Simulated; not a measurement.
# Sc2C: the cost of one run

Method: DFT PBE+D3(BJ), scalar-relativistic, plane waves, PAW.

21 further runs of the same task are left out: 21 set aside as unsound or not needed.

### 1 The system as given

The structure is trigonal, space group P-3m1 (No. 164). Conventional cell: a = 3.153 Å, b = 3.153 Å, c = 30.923 Å, α = 90.00°, β = 90.00°, γ = 120.00°. Around Sc (site symmetry 3m) lie 3 C at 2.20 Å. C (site symmetry -3m) is surrounded by 6 Sc at 2.20 Å.

Structure file:

```
CELL_PARAMETERS angstrom
3.15300 0.00000 0.00000
-1.57650 2.73058 0.00000
0.00000 0.00000 30.92324
ATOMIC_POSITIONS crystal
Sc 0.33333 0.66667 0.45990
C 0.00000 0.00000 0.50000
Sc 0.66667 0.33333 0.54010
```

This is the geometry of the first run shown, built on a cell relaxed beforehand with the same method.

### 2 The scan

Atoms count from 1 in the order of the input.

The lattice constant and the thickness of a sheet are varied, nothing relaxed.

The axes are (1) lattice constant a of the sheet (both vectors scaled alike): 7 values from 3.153 to 3.416 Å; (2) thickness: height of Sc3 above Sc1, all heights scaled alike: 7 values from 2.311 to 2.565 Å.

Nothing else is relaxed. Points are written as (first, second).

### 3 Grid point (3.153 Å, 2.480 Å)

The sheet is isolated along c: the input cuts the Coulomb interaction between periodic copies.

input.yaml reads:

```yaml
crystal:
  lattice:
    - [3.153, 0.0, 0.0]
    - [-1.5765, 2.7305780981, 0.0]
    - [0.0, 0.0, 30.9232404882]
  atoms:
    - { symbol: Sc, position: [0.3333333333, 0.6666666667, 0.4599007096] }
    - { symbol: C, position: [0.0, 0.0, 0.5] }
    - { symbol: Sc, position: [0.6666666667, 0.3333333333, 0.5400992904] }
  periodic: [true, true, false]
basis:
  ecutwfc: 420
kpoints:
  mp_grid: { grid: [15, 15, 1] }
hamiltonian:
  xc: pbe
  dispersion: d3bj
scf:
  occupations: { method: gaussian, width: 0.1 }
output:
  forces: true
  stress: true
  eigenvalues: true
  write_density: true
  write_potential: true
  elf: true
  volumetric_format: npy
```

On the command line:

```console
> dft run input.yaml --threads 1 --pin off --max-ram 3072MiB --backend cpu --events-out ev --progress --plain --runs-dir out
```

Q: Estimate wall time and peak memory on 1 thread of AMD EPYC 9R45 (Zen 5), shared host.

About 3.8 s, with a peak of 0.54 GiB.
